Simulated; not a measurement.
# Cl3H3InN: two geometries relaxed

Aim: relax the geometries before and after the reaction (exchange4), and see whether they are two minima and how far apart in energy. Meant to form: In1–Cl6, H5–N2; to break: In1–N2, H5–Cl6. The start is a guess near the saddle point, from which both ends are pulled out.

Method: RKS PBE0-D4/def2-SVP.

## (1) The system as given

Bond lengths: In1–N2 2.488 Å, In1–Cl3 2.295 Å, In1–Cl4 2.297 Å, In1–Cl6 2.849 Å, N2–H7 1.012 Å, N2–H8 1.012 Å. Angles: In1–N2–H7 124.3°, In1–N2–H8 117.1°, H7–N2–H8 110.4°, N2–In1–Cl3 108.0°, N2–In1–Cl4 120.6°, N2–In1–Cl6 67.4°, Cl3–In1–Cl4 121.4°, Cl3–In1–Cl6 115.2°, Cl4–In1–Cl6 112.6°.

Structure file:

```xyz
8

In   -0.7838   -0.8453   -0.5470
N     0.7436    1.0321    0.0296
Cl    0.3964   -2.3573   -1.8078
Cl   -3.0174   -0.4615   -0.9217
H     0.5965    0.4745    1.2330
Cl   -0.1150   -0.7911    2.2219
H     0.4689    2.0057    0.0474
H     1.7108    0.9429   -0.2554
```

## (2) A restrained relaxation towards end A

Springs on the bonds that form and break draw the guess towards this end; the thresholds are loose.

input.yaml

```yaml
crystal:
  periodic: [false, false, false]
  atoms:
    - { symbol: In, position_ang: [-0.7838, -0.8453, -0.547] }
    - { symbol: "N", position_ang: [0.7436, 1.0321, 0.0296] }
    - { symbol: Cl, position_ang: [0.3964, -2.3573, -1.8078] }
    - { symbol: Cl, position_ang: [-3.0174, -0.4615, -0.9217] }
    - { symbol: H, position_ang: [0.5965, 0.4745, 1.233] }
    - { symbol: Cl, position_ang: [-0.115, -0.7911, 2.2219] }
    - { symbol: H, position_ang: [0.4689, 2.0057, 0.0474] }
    - { symbol: H, position_ang: [1.7108, 0.9429, -0.2554] }
basis:
  gaussian: { orbitals: def2-SVP }
hamiltonian:
  xc: pbe0
  dispersion: d4
relax:
  f_tol: 0.15
  max_steps: 25
  restrain:
    - { distance: [0, 5], at: 3.74, k: 30.0 }
    - { distance: [4, 1], at: 2.32, k: 30.0 }
    - { distance: [0, 1], at: 2.13, k: 30.0 }
    - { distance: [4, 5], at: 1.33, k: 30.0 }
```

Started as:

```sh
$ dft run input.yaml --threads 2 --pin off --max-ram 3072MiB --backend cpu --events-out ev --progress --plain --runs-dir out
```

What it wrote, shortened:

```text
Warning: RAYON_NUM_THREADS=2 ignored (pool sized by the plan → 2); use --threads N
[...]
Functional definition: PBE0
[...]
1197 factors; integrals over basis functions are off by at most 3.9e-4 eV
[...]
mean field -44257.23165519 eV, -1626.4232646990 hartree, gradient 1.8e-5 eV, S^2 0.000000; 0 other end points of the search recorded, 0 dependent functions left out
[...]
reference -44257.23169129 eV, -1626.4232660259 hartree; 41, 41 occupied and 68, 68 virtual orbitals, 1197 factors
relax step   1: F+E_penalty+E_count = -44257.42802918 eV  Δ(F+E_penalty+E_count) = +0.000e0 eV  max|allowed force component| = 2.757e0 eV/Å  E_restraint = 31.13005445 eV  max|allowed force component, restraints' pulls added| = 3.114e1 eV/Å  Δτ_max = 0.0000 Å  (27 SCF iters, accepted)
[...]
relax step   7: F+E_penalty+E_count = -44256.98293468 eV  Δ(F+E_penalty+E_count) = -4.465e-3 eV  max|allowed force component| = 9.305e-1 eV/Å  E_restraint = 0.02414516 eV  max|allowed force component, restraints' pulls added| = 1.292e0 eV/Å  Δτ_max = 0.1906 Å  (30 SCF iters, accepted)
[...]
relax step   8: F+E_penalty+E_count = -44257.02484537 eV  Δ(F+E_penalty+E_count) = -4.191e-2 eV  max|allowed force component| = 7.815e-1 eV/Å  E_restraint = 0.01562829 eV  max|allowed force component, restraints' pulls added| = 1.456e-1 eV/Å  Δτ_max = 0.1366 Å  (29 SCF iters, accepted)
  distance In 0 - Cl 5 = 3.7340 Å
  distance H 4 - N 1 = 2.3110 Å
  distance In 0 - N 1 = 2.1043 Å
  distance H 4 - Cl 5 = 1.3137 Å
1199 factors; integrals over basis functions are off by at most 4.3e-4 eV
mean field -44256.83889848 eV, -1626.4088311563 hartree, gradient 1.4e-5 eV, S^2 0.000000; 1 other end points of the search recorded, 0 dependent functions left out
[...]
reference -44256.83893480 eV, -1626.4088324910 hartree; 41, 41 occupied and 68, 68 virtual orbitals, 1199 factors
Total energy: -44257.02488169 eV, -1626.4156659133 hartree
Atom 0 at    -0.572028    -0.511864    -0.934154 Å, force     0.585786     0.683368     0.468687 eV/Å
Atom 1 at     0.667607     0.999124    -0.154135 Å, force    -0.576589    -0.781499     0.000025 eV/Å
Atom 2 at     0.399023    -2.448336    -1.789051 Å, force    -0.012053    -0.021877     0.009296 eV/Å
Atom 3 at    -2.886410    -0.256955    -0.992596 Å, force     0.010215    -0.012591     0.015550 eV/Å
Atom 4 at     0.555720     0.096440     1.970380 Å, force    -0.140089    -0.154419    -0.019450 eV/Å
Atom 5 at     0.022070    -0.825716     2.738875 Å, force     0.134718     0.293235    -0.439205 eV/Å
Atom 6 at     0.237556     1.921367    -0.223298 Å, force     0.025488    -0.015806    -0.031407 eV/Å
Atom 7 at     1.576464     1.025941    -0.616021 Å, force    -0.027477     0.009589    -0.003496 eV/Å
Dipole moment:     0.378723     0.650103    -0.238862 e Å
```

Wall time 21 s (2 threads of AMD EPYC 9R14 (Zen 4), shared host); peak memory 0.31 GiB.

The steps of the relaxation:

```
step  energy from step 1 (eV)  largest force component (eV/Å)
   1                   0.0000                          2.7570
   2                   0.8463                          2.2396
   3                   0.9538                          2.5958
   4                   0.6968                          1.6041
   5                   0.5403                          1.4828
   6                   0.4496                          0.8352
   7                   0.4451                          0.9305
   8                   0.4032                          0.7815
```

Step 1 is the start. Energies and forces in the table leave out the springs, which the log lists apart; the run stops on the force with the springs' pull added.

After: Bond lengths: In1–N2 2.104 Å, In1–Cl3 2.329 Å, In1–Cl4 2.329 Å, H5–Cl6 1.314 Å, N2–H7 1.020 Å, N2–H8 1.020 Å. Angles: In1–N2–H7 112.1°, In1–N2–H8 112.1°, H7–N2–H8 108.7°, N2–In1–Cl3 119.2°, N2–In1–Cl4 121.1°, Cl3–In1–Cl4 119.7°.

Pairs that crossed the distance rule for bonds on the way: came closer H5–Cl6; moved apart In1–Cl6.

## (3) Relaxing end A

It starts where the restrained run ended.

input.yaml

```yaml
crystal:
  periodic: [false, false, false]
  atoms:
    - { symbol: In, position_ang: [-0.572028, -0.511864, -0.934154] }
    - { symbol: "N", position_ang: [0.667607, 0.999124, -0.154135] }
    - { symbol: Cl, position_ang: [0.399023, -2.448336, -1.789051] }
    - { symbol: Cl, position_ang: [-2.88641, -0.256955, -0.992596] }
    - { symbol: H, position_ang: [0.55572, 0.09644, 1.97038] }
    - { symbol: Cl, position_ang: [0.02207, -0.825716, 2.738875] }
    - { symbol: H, position_ang: [0.237556, 1.921367, -0.223298] }
    - { symbol: H, position_ang: [1.576464, 1.025941, -0.616021] }
basis:
  gaussian: { orbitals: def2-SVP }
hamiltonian:
  xc: pbe0
  dispersion: d4
relax:
  f_tol: 0.03
  max_steps: 50
```

Started as:

```sh
$ dft run input.yaml --threads 2 --pin off --max-ram 3072MiB --backend cpu --events-out ev --progress --plain --runs-dir out
```

What it wrote, shortened:

```text
Warning: RAYON_NUM_THREADS=2 ignored (pool sized by the plan → 2); use --threads N
[...]
[... 1 set-up line as earlier in the session ...]
[...]
1193 factors; integrals over basis functions are off by at most 4.4e-4 eV
[...]
mean field -44256.83892372 eV, -1626.4088320838 hartree, gradient 5.8e-5 eV, S^2 0.000000; 0 other end points of the search recorded, 0 dependent functions left out
[...]
reference -44256.83895981 eV, -1626.4088334102 hartree; 41, 41 occupied and 68, 68 virtual orbitals, 1193 factors
relax step   1: F+E_penalty+E_count = -44257.02487063 eV  Δ(F+E_penalty+E_count) = +0.000e0 eV  max|allowed force component| = 7.814e-1 eV/Å  Δτ_max = 0.0000 Å  (26 SCF iters, accepted)
[...]
relax step   4: F+E_penalty+E_count = -44257.43801769 eV  Δ(F+E_penalty+E_count) = -1.386e-1 eV  max|allowed force component| = 1.002e0 eV/Å  Δτ_max = 0.1956 Å  (30 SCF iters, accepted)
[...]
reference -44259.07307311 eV, -1626.4909355595 hartree; 41, 41 occupied and 68, 68 virtual orbitals, 1193 factors
Total energy: -44259.28329286 eV, -1626.4986609927 hartree
Atom 0 at    -0.660912    -0.951676    -0.063215 Å, force     0.002705     0.003374     0.002232 eV/Å
Atom 1 at     0.644831     0.931403     0.054017 Å, force    -0.001561    -0.002608    -0.000129 eV/Å
Atom 2 at     0.630988    -2.163750    -1.606246 Å, force     0.001988     0.002028     0.000915 eV/Å
Atom 3 at    -2.641769     0.056278    -0.824288 Å, force     0.001501     0.002412     0.001044 eV/Å
Atom 4 at     0.965837     1.065931     1.014194 Å, force     0.001073     0.002868    -0.003536 eV/Å
Atom 5 at    -0.516372    -1.538765     2.208440 Å, force    -0.002876    -0.004614     0.001028 eV/Å
Atom 6 at     0.115758     1.757120    -0.230485 Å, force    -0.000336    -0.002629    -0.001084 eV/Å
Atom 7 at     1.461642     0.843460    -0.552416 Å, force    -0.002494    -0.000830    -0.000470 eV/Å
Dipole moment:     0.726814     1.050465     0.058902 e Å
```

Run time: 36 s. Hardware: 2 threads of AMD EPYC 9R14 (Zen 4), shared host; peak memory 0.3 GiB.

Relaxation path:

```
step  energy from step 1 (eV)  largest force component (eV/Å)
   1                   0.0000                          0.7814
   2                  -0.1476                          0.3222
   3                  -0.2745                          0.6402
   4                  -0.4131                          1.0022
   5                  -0.6158                          1.3610
   6                  -1.1244                          1.6599
   7                  -1.6809                          1.5874
   8                  -2.0662                          1.0115
   9                  -2.1707                          0.4983
  10                  -2.2287                          0.2500
 11x                  -1.5956                          7.5047
  12                  -2.2487                          0.1316
  13                  -2.2567                          0.0370
  14                  -2.2584                          0.0046
```

Step 1 is the start. 1 step was tried and not accepted (marked x).

After: Bond lengths: In1–N2 2.294 Å, In1–Cl3 2.349 Å, In1–Cl4 2.349 Å, N2–H5 1.021 Å, In1–Cl6 2.351 Å, N2–H7 1.021 Å, N2–H8 1.021 Å. Angles: In1–N2–H5 109.6°, In1–N2–H7 110.8°, In1–N2–H8 110.7°, H5–N2–H7 108.6°, H5–N2–H8 108.6°, H7–N2–H8 108.6°, N2–In1–Cl3 98.3°, N2–In1–Cl4 98.3°, N2–In1–Cl6 96.9°, Cl3–In1–Cl4 118.2°, Cl3–In1–Cl6 118.2°, Cl4–In1–Cl6 118.2°.

Pairs that crossed the distance rule for bonds on the way: came closer In1–Cl6, N2–H5; moved apart H5–Cl6.

(Part 1 of 2 ends here.)
